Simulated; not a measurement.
# Ga: what a guessed cell relaxes into, part 3 of 3

The task: take a trial cell of Ga to zero force and stress.

DFT PBE, scalar-relativistic, plane waves, PAW. The steps go on from the part before.

### Step 4. Relaxation on the finer mesh

The end of the coarse run is made exact in the group found at a tolerance of 0.06 Å and reduced to its primitive cell.

File input.yaml:

```yaml
crystal:
  lattice:
    - [-3.1619040311, 3.1619040311, 3.1619040311]
    - [3.1619040311, -3.1619040311, 3.1619040311]
    - [3.1619040311, 3.1619040311, -3.1619040311]
  atoms:
    - { symbol: Ga, position: [0.0, 0.3061021828, 0.3061021828] }
    - { symbol: Ga, position: [0.3061021828, 0.0, 0.3061021828] }
    - { symbol: Ga, position: [0.0, 0.6938978172, 0.6938978172] }
    - { symbol: Ga, position: [0.6938978172, 0.0, 0.6938978172] }
    - { symbol: Ga, position: [0.3061021828, 0.3061021828, 0.0] }
    - { symbol: Ga, position: [0.6938978172, 0.6938978172, 0.0] }
basis:
  ecutwfc: 420
kpoints:
  mp_grid: { grid: [8, 8, 8] }
hamiltonian:
  xc: pbe
scf:
  occupations: { method: gaussian, width: 0.1 }
output:
  forces: true
  stress: true
  eigenvalues: true
relax:
  adjacent_minimum: "off"
  f_tol: 0.01
  max_steps: 80
  cell: { stress_tol: 0.05 }
```

Command:

```sh
$ dft run input.yaml --threads 1 --pin off --max-ram 2560MiB --backend cpu --events-out ev --progress --plain --runs-dir out
```

Standard output:

```text
Warning: RAYON_NUM_THREADS=1 ignored (pool sized by the plan → 1); use --threads N
Engine: dft, aarch64-unknown-linux-gnu
Pseudopotentials: kind: paw
Pseudopotential: Ga, paw, valence charge 13, recommended cutoff 420 eV (normal), Ga.paw
Functional definition: PBE
  parameter kappa = 0.804
  parameter beta = 0.06672455060314922
  exchange = pbe_x(kappa = kappa, mu = beta*pi^2/3)
  correlation = pbe_c(beta = beta)
Crystal: 6 atoms, lattice volume = 126.446 Å³
Basis set: ecut = 420 eV, 2491 PW (Γ), exchange–correlation on 80×80×80 points (8 copies of the dense FFT grid, shifted against one another)
Bands: 47, of which v1, the nominal top of the filled ones, is band 39 counted from 1 (38 counted from 0)
Symmetry: 48 space group operations
Space group: Im-3m (ITA 229), of the structure as read, at distance tolerance 5.0e-5 Å
k-points: 29 of 512
Non-local potential: Ga, projectors of the file, l = 0: 2, l = 1: 2, l = 2: 3, l = 3: 1
PAW form: soft (Blöchl's): semilocal exchange-correlation on the pseudo side does not see the compensation charge
PAW one-centre angular grid: Ga, 590 points (default); XC on 64 Gauss nodes
Initial density: superposition of atomic densities (neutral atoms: chi_scale 0, normalization atom), corrected by the library's trained network
Initial wavefunctions: pseudopotential atomic-orbital guess
Functional: x = pbe(κ = 0.804, μ = 0.2195149727645171), c = pbe(β = 0.06672455060314922)
SCF iter   1: F=—  HF=-22697.289220 eV  |F-HF|=—  |Δ(HF+E_count)|=         —  Δρ=2.47e-3  dr2=1.63e-2  ethr=1.77e-3  ⟨swp⟩=5.9  Hψ=4680  notcnv=0  defer=1
preconditioner: auto → Kerker (q_TF=auto, 2.517 Å⁻¹)  [metal: Δε(μ)=0.076 eV  Ē_g=15.362 eV  σ=0.100 eV  W_gap=0.41  n_scr=42 (ndim 8)  ℏωp=29.2 eV  f_vac=0.000  D(μ)=3.21/eV (n_scr^D=18)]
SCF iter   2: F=—  HF=-22697.286652 eV  |F-HF|=—  |Δ(HF+E_count)|=   2.57e-3  Δρ=1.58e-3  dr2=7.37e-3  ethr=2.09e-5  ⟨swp⟩=1.7  Hψ=1653  notcnv=0  defer=1
SCF iter   3: F=—  HF=-22697.285198 eV  |F-HF|=—  |Δ(HF+E_count)|=   1.45e-3  Δρ=2.92e-4  dr2=1.99e-4  ethr=9.45e-6  ⟨swp⟩=2.0  Hψ=1536  notcnv=0  defer=1
SCF iter   4: F=—  HF=-22697.285202 eV  |F-HF|=—  |Δ(HF+E_count)|=   3.97e-6  Δρ=1.45e-4  dr2=1.81e-5  ethr=2.56e-7  ⟨swp⟩=2.0  Hψ=2440  notcnv=0  defer=1
SCF iter   5: F=—  HF=-22697.285191 eV  |F-HF|=—  |Δ(HF+E_count)|=   1.09e-5  Δρ=9.13e-5  dr2=6.60e-6  ethr=2.32e-8  ⟨swp⟩=2.0  Hψ=2439  notcnv=0  defer=1
SCF iter   6: F=—  HF=-22697.285187 eV  |F-HF|=—  |Δ(HF+E_count)|=   4.53e-6  Δρ=2.88e-5  dr2=7.64e-7  ethr=8.47e-9  ⟨swp⟩=2.0  Hψ=2212  notcnv=0  defer=1
SCF iter   7: F=-22697.285187 eV  HF=-22697.285187 eV  |F-HF|=5.71e-9  |Δ(HF+E_count)|=   1.40e-7  Δρ=5.31e-6  dr2=3.09e-8  ethr=1.28e-10  ⟨swp⟩=7.2  Hψ=6758  notcnv=0
SCF 1 converged in 7 iterations: F = -22697.285187 eV  dr2 = 3.09e-8
relax step   1: F+E_penalty+E_count = -22697.28518684 eV  Δ(F+E_penalty+E_count) = +0.000e0 eV  max|allowed force component| = 3.672e-2 eV/Å  Δτ_max = 0.0000 Å  P = -0.216 GPa  Ω = 126.446 Å³  (7 SCF iters, dr2 threshold 1.00e-7 eV, accepted)
Crystal: 6 atoms, lattice volume = 125.871 Å³
Initial density: handed on by an earlier stage of this run
Initial wavefunctions: those handed on with the density
iter 1 solved again at ethr=8.30e-8 eV; its pass at ethr=3.10e-3 eV (dr2=6.48e-5 eV) is discarded
SCF iter   1: F=—  HF=-22697.285992 eV  |F-HF|=—  |Δ(HF+E_count)|=         —  Δρ=2.43e-4  dr2=8.13e-5  ethr=8.30e-8  ⟨swp⟩=2.0  Hψ=5906  notcnv=0
preconditioner: auto → Kerker (q_TF=auto, 2.519 Å⁻¹)  [metal: Δε(μ)=0.047 eV  Ē_g=15.394 eV  σ=0.100 eV  W_gap=0.26  n_scr=42 (ndim 8)  ℏωp=29.2 eV  f_vac=0.000  D(μ)=3.36/eV (n_scr^D=18)]
SCF iter   2: F=—  HF=-22697.285981 eV  |F-HF|=—  |Δ(HF+E_count)|=   1.08e-5  Δρ=1.48e-4  dr2=3.46e-5  ethr=8.30e-8  ⟨swp⟩=2.0  Hψ=2481  notcnv=0
SCF iter   3: F=—  HF=-22697.285977 eV  |F-HF|=—  |Δ(HF+E_count)|=   4.14e-6  Δρ=5.32e-5  dr2=4.09e-6  ethr=4.44e-8  ⟨swp⟩=2.2  Hψ=2393  notcnv=0
SCF iter   4: F=—  HF=-22697.285974 eV  |F-HF|=—  |Δ(HF+E_count)|=   3.00e-6  Δρ=2.03e-5  dr2=4.49e-7  ethr=5.25e-9  ⟨swp⟩=2.0  Hψ=2484  notcnv=0
SCF iter   5: F=-22697.285974 eV  HF=-22697.285974 eV  |F-HF|=1.06e-8  |Δ(HF+E_count)|=   9.48e-8  Δρ=3.55e-6  dr2=2.59e-8  ethr=1.50e-10  ⟨swp⟩=4.6  Hψ=4940  notcnv=0
SCF 2 converged in 5 iterations: F = -22697.285974 eV  dr2 = 2.59e-8
relax step   2: F+E_penalty+E_count = -22697.28597392 eV  Δ(F+E_penalty+E_count) = -7.871e-4 eV  max|allowed force component| = 3.158e-3 eV/Å  Δτ_max = 0.0020 Å  P = -0.021 GPa  Ω = 125.871 Å³  energy of the carried Pulay correction = +1.599e-4 eV  (5 SCF iters, dr2 threshold 1.17e-7 eV, accepted)
Initial wavefunctions: pseudopotential atomic-orbital guess (no wavefunctions were taken with the density)
iter 1 solved again at ethr=3.51e-8 eV; its pass at ethr=3.10e-3 eV (dr2=2.74e-5 eV) is discarded
SCF iter   1: F=—  HF=-22697.285796 eV  |F-HF|=—  |Δ(HF+E_count)|=         —  Δρ=6.08e-6  dr2=2.70e-8  ethr=3.51e-8  ⟨swp⟩=3.0  Hψ=7934  notcnv=0
preconditioner: auto → Kerker (q_TF=auto, 2.519 Å⁻¹)  [metal: Δε(μ)=0.049 eV  Ē_g=15.397 eV  σ=0.100 eV  W_gap=0.27  n_scr=42 (ndim 8)  ℏωp=29.2 eV  f_vac=0.000  D(μ)=3.35/eV (n_scr^D=18)]
SCF iter   2: F=—  HF=-22697.285800 eV  |F-HF|=—  |Δ(HF+E_count)|=   4.35e-6  Δρ=7.26e-6  dr2=2.98e-8  ethr=3.46e-11  ⟨swp⟩=2.1  Hψ=2506  notcnv=0
SCF iter   3: F=—  HF=-22697.285800 eV  |F-HF|=—  |Δ(HF+E_count)|=   1.04e-8  Δρ=3.06e-6  dr2=7.33e-9  ethr=3.46e-11  ⟨swp⟩=2.0  Hψ=2226  notcnv=0
SCF iter   4: F=—  HF=-22697.285800 eV  |F-HF|=—  |Δ(HF+E_count)|=  9.28e-10  Δρ=4.49e-7  dr2=4.63e-10  ethr=9.40e-12  ⟨swp⟩=2.1  Hψ=1730  notcnv=0
SCF iter   5: F=-22697.285800 eV  HF=-22697.285800 eV  |F-HF|=2.55e-11  |Δ(HF+E_count)|=  2.18e-10  Δρ=1.41e-7  dr2=5.49e-11  ethr=1.00e-12  ⟨swp⟩=2.8  Hψ=5324  notcnv=0
SCF 3 converged in 5 iterations: F = -22697.285800 eV  dr2 = 5.49e-11
relax step   3: F+E_penalty+E_count = -22697.28580030 eV  Δ(F+E_penalty+E_count) = +1.736e-4 eV  max|allowed force component| = 3.180e-3 eV/Å  Δτ_max = 0.0000 Å  P = -0.021 GPa  Ω = 125.871 Å³  stress off target by 2.06e-2 GPa  SCF on the basis re-selected at this cell (its energy is not comparable with the rows above)  (5 SCF iters)
basis re-selected at this cell: Δ(F+E_penalty+E_count) = +1.736e-4 eV, ΔP = +0.001 GPa vs the last step (what re-selecting the basis moved, of the pressure what is left beyond the Pulay correction that the steps carried, after the strain that the cell walked since its last selection, with what the two solves' SCF thresholds leave and, on support functions, any second-order correction that the steps lacked; it is no measure of the basis error at this ecutwfc). This SCF's stress stands 2.06e-2 GPa from its target on what of the cell is left free (relax.cell.stress_tol is 5.00e-2 GPa) and its largest allowed force component is 3.18e-3 eV/Å (relax.f_tol is 1.00e-2 eV/Å): within both
SCF converged after 5 iterations
Free energy (F): -22697.285800 eV
Harris-Foulkes:  -22697.285800 eV  (|F-HF|=2.55e-11)
Internal energy: -22697.269037 eV  (E = F + TS)
E sigma→0 (E₀):  -22697.277419 eV
Entropy (-TS):   -0.016763 eV (-2.794 meV/atom)
Fermi energy:    8.314812 eV
--- Per-component energies (eV) ---
  E_band       = -326.708491
  E_kinetic    = 687.467475
  E_local      = -11626.494670  (includes V_loc(G=0)·N_el)
  E_nonlocal   = 2533.692202
  E_hartree    = 5431.089968
  E_xc         = -414.689787
  E_vxc        = -346.904700  (∫ρ·V_xc dr)
  E_paw        = -11914.831832  (= ΣΔE_a)
  E_vpaw       = -2436.647831  (= ΣTr[D̂ρ^β])
  E_aug_tail   = -0.000482  (compensation charges beyond the density's cutoff)
  E_ewald      = -7393.501911
  E_smearing   = -0.016763  (= −TS)
  E_closure    = 0.000000  (closes the sum)
  Σ components = -22697.285800   (vs F -22697.285800, Δ=0.00e0)
--- Forces (eV/Å), atoms counted from 1 ---
  atom   1  Ga     0.00318009    -0.00000000    -0.00000000
  atom   2  Ga     0.00000000     0.00318009     0.00000000
  atom   3  Ga    -0.00318009     0.00000000     0.00000000
  atom   4  Ga    -0.00000000    -0.00318009     0.00000000
  atom   5  Ga     0.00000000    -0.00000000     0.00318009
  atom   6  Ga     0.00000000     0.00000000    -0.00318009
  max |Σ_I F_I| component: 4.70e-18 eV/Å
--- Stress (GPa, compression-positive) ---
       -0.020638       0.000000       0.000000
       -0.000000      -0.020638       0.000000
       -0.000000      -0.000000      -0.020638
  P = ⅓ Tr σ = -0.0206 GPa (-0.206 kbar)
--- Band table (eV; the first three rows and the last of 29) ---
  k-point 0: bands = ["-7.0409", "-6.7735", "-6.7735", "-6.7735", "-6.7588", "-6.7588", "-6.7194", "-6.7194", "-6.7194", "-6.7118", "-6.7118", "-6.7118", "-6.6989", "-6.6989", "-6.6505", "-6.5850", "-6.5850", "-6.5850", "-6.5498", "-6.5498", "-6.5498", "-6.5488", "-6.5488", "-6.4721", "-6.3934", "-6.3934", "-6.3934", "-6.3436", "-6.3436", "-6.3436", "-2.2949", "3.8891", "3.8891", "4.1027", "4.1027", "4.1027", "4.3874", "7.4404", "7.4404", "7.4404", "7.6517", "7.6517", "7.6517", "12.6771", "12.6771", "12.6771", "13.9126"]
  k-point 1: bands = ["-7.0276", "-6.7992", "-6.7946", "-6.7782", "-6.7650", "-6.7511", "-6.7386", "-6.7368", "-6.7182", "-6.7000", "-6.6977", "-6.6938", "-6.6883", "-6.6812", "-6.6603", "-6.5886", "-6.5871", "-6.5772", "-6.5530", "-6.5511", "-6.5480", "-6.5321", "-6.5316", "-6.4722", "-6.4031", "-6.3940", "-6.3848", "-6.3535", "-6.3503", "-6.3474", "-2.1880", "2.9737", "3.3643", "3.7875", "3.9655", "4.7412", "5.3343", "6.6748", "7.0154", "7.7867", "7.8879", "8.6426", "8.8893", "11.4939", "11.7456", "12.7831", "14.2504"]
  k-point 2: bands = ["-6.9906", "-6.8289", "-6.8288", "-6.7973", "-6.7850", "-6.7847", "-6.7391", "-6.7228", "-6.7123", "-6.6911", "-6.6838", "-6.6749", "-6.6709", "-6.6644", "-6.6603", "-6.5937", "-6.5887", "-6.5646", "-6.5578", "-6.5563", "-6.5462", "-6.4957", "-6.4925", "-6.4725", "-6.4278", "-6.3966", "-6.3915", "-6.3671", "-6.3589", "-6.3554", "-1.8718", "1.7645", "2.9003", "3.4363", "3.6956", "5.5463", "6.0488", "6.1254", "7.4621", "8.5759", "8.6631", "9.9413", "10.0245", "10.4396", "10.7833", "13.0750", "14.2780"]
  k-point 28: bands = ["-7.0377", "-6.8050", "-6.8050", "-6.8050", "-6.7602", "-6.7602", "-6.7272", "-6.7250", "-6.7250", "-6.7250", "-6.7121", "-6.7121", "-6.7121", "-6.6960", "-6.6960", "-6.5703", "-6.5703", "-6.5703", "-6.5234", "-6.5234", "-6.5123", "-6.4979", "-6.4979", "-6.4979", "-6.3930", "-6.3930", "-6.3930", "-6.3445", "-6.3445", "-6.3445", "-0.3429", "1.6792", "1.6792", "2.3080", "2.3080", "2.3080", "6.7532", "9.5226", "9.5226", "9.5226", "9.9774", "9.9774", "9.9774", "13.8146", "14.7062", "14.7062", "14.7062"]
--- Relaxed structure (2 steps of the walk, 2 accepted, 1 SCFs on fresh bases) ---
  F+E_penalty+E_count = -22697.28580030 eV   max|allowed force component| = 3.180e-3 eV/Å   (the final SCF, on the basis selected at the relaxed cell)
  cell:  # Å, volume = 125.8705 Å³
    - [-3.1570978390680255, 3.1570978390680255, 3.1570978390680255]
    - [3.1570978390680255, -3.1570978390680255, 3.1570978390680255]
    - [3.1570978390680255, 3.1570978390680255, -3.1570978390680255]
  atoms:
    - { symbol: Ga, position: [3.4289534464723193e-20, 0.30579210764307674, 0.30579210764307674] }
    - { symbol: Ga, position: [0.30579210764307674, 1.1429844821574402e-20, 0.30579210764307674] }
    - { symbol: Ga, position: [3.428953446472313e-20, 0.6942078923569232, 0.6942078923569232] }
    - { symbol: Ga, position: [0.6942078923569232, 1.1429844821574517e-20, 0.6942078923569232] }
    - { symbol: Ga, position: [0.30579210764307674, 0.30579210764307674, 2.2859689643148774e-20] }
    - { symbol: Ga, position: [0.6942078923569232, 0.6942078923569232, 2.2859689643148856e-20] }
```

Run time: 28 s. Hardware: 1 thread of Arm Neoverse V2, shared host; peak memory 0.44 GiB.

Step by step:

```csv
step,E - E(step 1) (eV/cell),largest force component (eV/Å),pressure (GPa),volume (Å³)
1,0.0000,0.0367,-0.22,126.45
2,-0.0008,0.0032,-0.02,125.87
3,-0.0006,0.0032,-0.02,125.87
```

Step 1 is the start. Step 3 repeats the geometry before it on a plane-wave basis chosen anew for that cell, so its energy need not be comparable with the rows above.

Lengths and angles in the start's conventional setting:

|  | before | after | change |
| --- | --- | --- | --- |
| a (Å) | 6.324 | 6.314 | -0.2 % |
| b (Å) | 6.324 | 6.314 | -0.2 % |
| c (Å) | 6.324 | 6.314 | -0.2 % |
| volume (Å³/atom) | 21.07 | 20.98 | -0.5 % |
| shortest distance (Å) | 2.452 | 2.453 | 0.0 % |
| space group (0.01 Å) | Im-3m | Im-3m | same |

Forces and stress were held to the start's 48 operations: a distortion of lower symmetry was not tested.

### Step 5. Changed: xc r2scan, chi_scale 0.0, ecutwfc left out

File input.yaml:

```yaml
crystal:
  lattice:
    - [-3.1570978391, 3.1570978391, 3.1570978391]
    - [3.1570978391, -3.1570978391, 3.1570978391]
    - [3.1570978391, 3.1570978391, -3.1570978391]
  atoms:
    - { symbol: Ga, position: [0.0, 0.3057921076, 0.3057921076] }
    - { symbol: Ga, position: [0.3057921076, 0.0, 0.3057921076] }
    - { symbol: Ga, position: [0.0, 0.6942078924, 0.6942078924] }
    - { symbol: Ga, position: [0.6942078924, 0.0, 0.6942078924] }
    - { symbol: Ga, position: [0.3057921076, 0.3057921076, 0.0] }
    - { symbol: Ga, position: [0.6942078924, 0.6942078924, 0.0] }
kpoints:
  mp_grid: { grid: [8, 8, 8] }
hamiltonian:
  xc: r2scan
scf:
  occupations: { method: gaussian, width: 0.1 }
  initial_density: { chi_scale: 0.0 }
output:
  forces: true
  eigenvalues: true
  stress: true
```

Command:

```sh
$ dft run input.yaml --threads 1 --pin off --max-ram 2560MiB --backend cpu --events-out ev --progress --plain --runs-dir out
```

Standard output (excerpt; [...] marks lines left out):

```text
Warning: RAYON_NUM_THREADS=1 ignored (pool sized by the plan → 1); use --threads N
[...]
[... 1 set-up line as earlier in the session ...]
Pseudopotential: Ga, paw, valence charge 13, recommended cutoff 500 eV (meta_gga), Ga.paw
Functional definition: r2SCAN
[...]
Crystal: 6 atoms, lattice volume = 125.871 Å³
Basis set: ecut = 500 eV, 3151 PW (Γ), exchange–correlation on 160×160×160 points (64 copies of the dense FFT grid, shifted against one another)
[...]
  atom   3  Ga     0.12251966     0.00000000    -0.00000000
  atom   4  Ga    -0.00000000     0.12251966     0.00000000
  atom   5  Ga     0.00000000     0.00000000    -0.12251966
  atom   6  Ga    -0.00000000    -0.00000000     0.12251966
[...]
--- Stress (GPa, compression-positive) ---
       -2.650622       0.000000      -0.000000
        0.000000      -2.650622       0.000000
       -0.000000      -0.000000      -2.650622
  P = ⅓ Tr σ = -2.6506 GPa (-26.506 kbar)
--- Band table (eV; the first three rows and the last of 29) ---
[...]
```

Run time: 22 s. Hardware: 1 thread of Arm Neoverse V2, shared host; peak memory 0.69 GiB.

| run | ending | energy change | pressure (GPa) | gap (eV) | force (eV/Å) | cycles | time |
| --- | --- | --- | --- | --- | --- | --- | --- |
| step 4 | converged | - | 0.0 | 0.00 | 0.00 | - | 28 s |
| variant | converged | not comparable | -2.7 | 0.00 | 0.12 | 8 | 22 s |

Total energies don't compare across a change of functional; the pressure goes from 0.0 to -2.7 GPa and the largest force goes from 0.00 to 0.12 eV/Å. The cutoff changed too.

### Step 6. What came out

This closing draws on all 3 parts. Changes of volume or cell count from the first structure of part 1.

| quantity | value |
| --- | --- |
| symmetry at the end (tolerance 0.05 Å) | space group Im-3m (No. 229) |
| conventional cell | a = 6.314 Å, b = 6.314 Å, c = 6.314 Å, α = 90.00°, β = 90.00°, γ = 90.00° |
| volume | 20.98 Å³/atom |
| energy over the standard state | +0.14 eV/atom |
| gap on the mesh | none (metal) |

What this shows: The space group Im-3m (No. 229) is kept, and the volume per atom shrinks by 15.0 % from the first guess. It lies above the element's standard state, so it is metastable at best. No finished test with a distortion of lower symmetry is shown, so the end may be a saddle point.
